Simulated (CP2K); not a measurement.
**AlCl2F (SMILES [F][Al]([Cl])[Cl]): GFN2-xTB**

Aim: the vertical ionisation energy of AlCl2F at GFN2-xTB, from 2 runs. 

Program for the calculation: CP2K 2026.2.

5 further runs of the same task are left out: 1 that didn't finish, 4 set aside as unsound or not needed.

**1. Starting point**

AlCl2F has 4 atoms, charge 0, and is taken as a singlet. As SMILES, `[F][Al]([Cl])[Cl]`. The shape comes from GFN2-xTB, which is rough for such elements, and wasn't checked as a minimum.

Bond lengths: F1–Al2 1.655 Å, Al2–Cl3 2.019 Å, Al2–Cl4 2.018 Å. Angles: F1–Al2–Cl3 116.3°, F1–Al2–Cl4 116.3°, Cl3–Al2–Cl4 127.3°.

**2. Energy and forces at GFN2-xTB**

Contents of mol.inp:

```
&FORCE_EVAL
  METHOD QUICKSTEP
  &DFT
    CHARGE 0
    MULTIPLICITY 1
    &QS
      METHOD XTB
      EPS_DEFAULT 1.0E-10
      &XTB
        GFN_TYPE TBLITE
        &TBLITE
          METHOD GFN2
        &END TBLITE
        CHECK_ATOMIC_CHARGES F
      &END XTB
    &END QS
    &POISSON
      PERIODIC NONE
      POISSON_SOLVER ANALYTIC
    &END POISSON
    # SCF settings
    &SCF
      SCF_GUESS ATOMIC
      EPS_SCF 1.0E-07
      MAX_SCF 150
      ADDED_MOS 2
      &DIAGONALIZATION
        ALGORITHM STANDARD
      &END DIAGONALIZATION
      &MIXING
        METHOD DIRECT_P_MIXING
        ALPHA 0.4
      &END MIXING
      &SMEAR ON
        METHOD FERMI_DIRAC
        ELECTRONIC_TEMPERATURE [K] 300
      &END SMEAR
    &END SCF
    &PRINT
      &MOMENTS
        PERIODIC F
        REFERENCE COM
        MAX_MOMENT 1
      &END MOMENTS
      &MO ON
        ENERGIES T
        OCCUPATION_NUMBERS T
        NDIGITS 6
        &EACH
          QS_SCF 0
        &END EACH
        ADD_LAST NUMERIC
      &END MO
      &HIRSHFELD OFF
      &END HIRSHFELD
    &END PRINT
  &END DFT
  # structure
  &SUBSYS
    &CELL
      ABC [angstrom] 10.5 10.5 10.7
      PERIODIC NONE
    &END CELL
    &COORD
      F      5.378360     5.823010     6.703135
      Al     5.296630     5.452740     5.092545
      Cl     6.524230     3.986060     4.447065
      Cl     3.975770     6.513940     3.996865
    &END COORD
  &END SUBSYS
  &PRINT
    &FORCES ON
    &END FORCES
  &END PRINT
&END FORCE_EVAL
&GLOBAL
  PROJECT_NAME mol
  RUN_TYPE ENERGY_FORCE
  PRINT_LEVEL MEDIUM
&END GLOBAL
```

Launch:

```
$ OMP_NUM_THREADS=1 cp2k.psmp -i mol.inp > mol.out 2>&1
```

Log:

```text
CP2K| version string:                                       CP2K version 2026.2
[...]
 GLOBAL| Method name                                                        CP2K
[...]
 GLOBAL| Run type                                                   ENERGY_FORCE
[...]
                             - Atoms:                                          4
[...]
                             - Spherical basis functions:                     31
[...]
 Number of electrons:                                                         24
[...]
  *** SCF run converged in    21 steps ***
[...]
  Fermi energy:                                                -0.31865476486354
[...]
 TB_DIPOLE| Moment [Debye]         -0.05579127      -0.25153375      -1.11113066
 TB_DIPOLE| Derivative [a.u.]       0.00000000       0.00000000       0.00000000
[...]
 ENERGY| Total FORCE_EVAL ( QS ) energy [hartree]            -15.121272917492618
 FORCES| Atomic forces [hartree/bohr]
 FORCES|   Atom     x               y               z               |f|
 FORCES|      1  7.20883047E-05  7.85483661E-05  2.01735446E-04   2.28174845E-04
 FORCES|      2  4.79527531E-05 -3.16389627E-04  2.74526682E-05   3.21178317E-04
 FORCES|      3  5.84919281E-05  2.32215710E-05 -1.77553821E-05   6.53896063E-05
 FORCES|      4 -1.78532986E-04  2.14619690E-04 -2.11432732E-04   3.50199141E-04
 FORCES| Sum    -3.78115508E-17 -2.25514052E-17 -1.10995197E-16
 FORCES| Total atomic force                                       1.19407760E-16
[...]
```

It took 0.87 s on 1 thread of AMD EPYC 9R45 (Zen 5), shared host; peak memory 0.19 GiB.

**3. The doublet cation at the same level**

Contents of mol.inp:

```
&global
 project_name mol
 run_type ENERGY_FORCE
 print_level MEDIUM
&end global
&force_eval
 method QUICKSTEP
 &dft
  charge 1
  multiplicity 2
  spin_polarized T
  &qs
   method XTB
   eps_default 1.0E-10
   &xtb
    gfn_type TBLITE
    &tblite
     method GFN2
    &end tblite
    check_atomic_charges F
   &end xtb
  &end qs
  &poisson
   periodic NONE
   poisson_solver ANALYTIC
  &end poisson
  &scf
   scf_guess ATOMIC
   eps_scf 1.0E-07
   max_scf 150
   added_mos 4
   &diagonalization
    algorithm STANDARD
   &end diagonalization
   &mixing
    method DIRECT_P_MIXING
    alpha 0.4
   &end mixing
  &end scf
  ! extra output
  &print
   &moments
    periodic F
    reference COM
    max_moment 1
   &end moments
   &mo ON
    energies T
    occupation_numbers T
    ndigits 6
    &each
     qs_scf 0
    &end each
    add_last NUMERIC
   &end mo
   &hirshfeld OFF
   &end hirshfeld
  &end print
 &end dft
 ! structure
 &subsys
  &cell
   abc [angstrom] 10.5 10.5 10.7
   periodic NONE
  &end cell
  &coord
   F      5.378360     5.823010     6.703135
   Al     5.296630     5.452740     5.092545
   Cl     6.524230     3.986060     4.447065
   Cl     3.975770     6.513940     3.996865
  &end coord
 &end subsys
 &print
  &forces ON
  &end forces
 &end print
&end force_eval
```

Launch:

```
$ OMP_NUM_THREADS=1 cp2k.psmp -i mol.inp -o mol.out
```

Log:

```text
CP2K| version string:                                       CP2K version 2026.2
[...]
 GLOBAL| Method name                                                        CP2K
[...]
 GLOBAL| Run type                                                   ENERGY_FORCE
[...]
                             - Atoms:                                          4
[...]
                             - Spherical basis functions:                     31
[...]
 Number of electrons:                                                         12
[...]
  *** SCF run converged in    32 steps ***
[...]
  Fermi energy:                                                -0.69191016536855
[...]
 TB_DIPOLE| Moment [Debye]         -0.11545577      -0.52252211      -2.26964323
 TB_DIPOLE| Derivative [a.u.]       0.00000000       0.00000000       0.00000000
[...]
 ENERGY| Total FORCE_EVAL ( QS ) energy [hartree]            -14.548531743618945
 FORCES| Atomic forces [hartree/bohr]
 FORCES|   Atom     x               y               z               |f|
 FORCES|      1 -3.05654533E-04 -1.64380863E-03 -7.30458099E-03   7.49349284E-03
 FORCES|      2  9.73435255E-04  3.86629779E-03  1.80755676E-02   1.85100507E-02
 FORCES|      3  4.33184543E-03 -5.71853496E-03 -4.48913276E-03   8.46279150E-03
 FORCES|      4 -4.99962615E-03  3.49604580E-03 -6.28185380E-03   8.75672799E-03
 FORCES| Sum     5.11743425E-17  7.63278329E-17  1.30104261E-17
 FORCES| Total atomic force                                       9.28117590E-17
[...]
```

It took 0.94 s on 1 thread of AMD EPYC 9R45 (Zen 5), shared host; peak memory 0.19 GiB.

**4. Outcome**

Level: GFN2-xTB.

| quantity | value |
| --- | --- |
| singlet AlCl2F: total energy | -15.12127 Eh |
| singlet AlCl2F: dipole moment (from atomic charges alone) | 1.14 D |
| singlet AlCl2F: HOMO energy | -12.47 eV |
| singlet AlCl2F: LUMO energy | -7.78 eV |
| singlet AlCl2F: HOMO–LUMO gap | 4.70 eV |
| singlet AlCl2F: largest force on an atom | 0.018 eV/Å |
| doublet cation: total energy | -14.54853 Eh |
| doublet cation: HOMO energy (highest over α and β) | -18.89 eV |
| doublet cation: LUMO energy (lowest over α and β) | -18.77 eV |
| doublet cation: largest force on an atom | 0.952 eV/Å |
| vertical ionisation energy (to the doublet cation) | 15.585 eV |

**Reading.** The vertical ionisation energy comes to 15.59 eV (1504 kJ/mol). No empirical shift is applied, and without it xTB methods put this difference several eV too high. The dipole (singlet AlCl2F) comes from point charges on the atoms alone, without atomic dipoles, so it is partial.
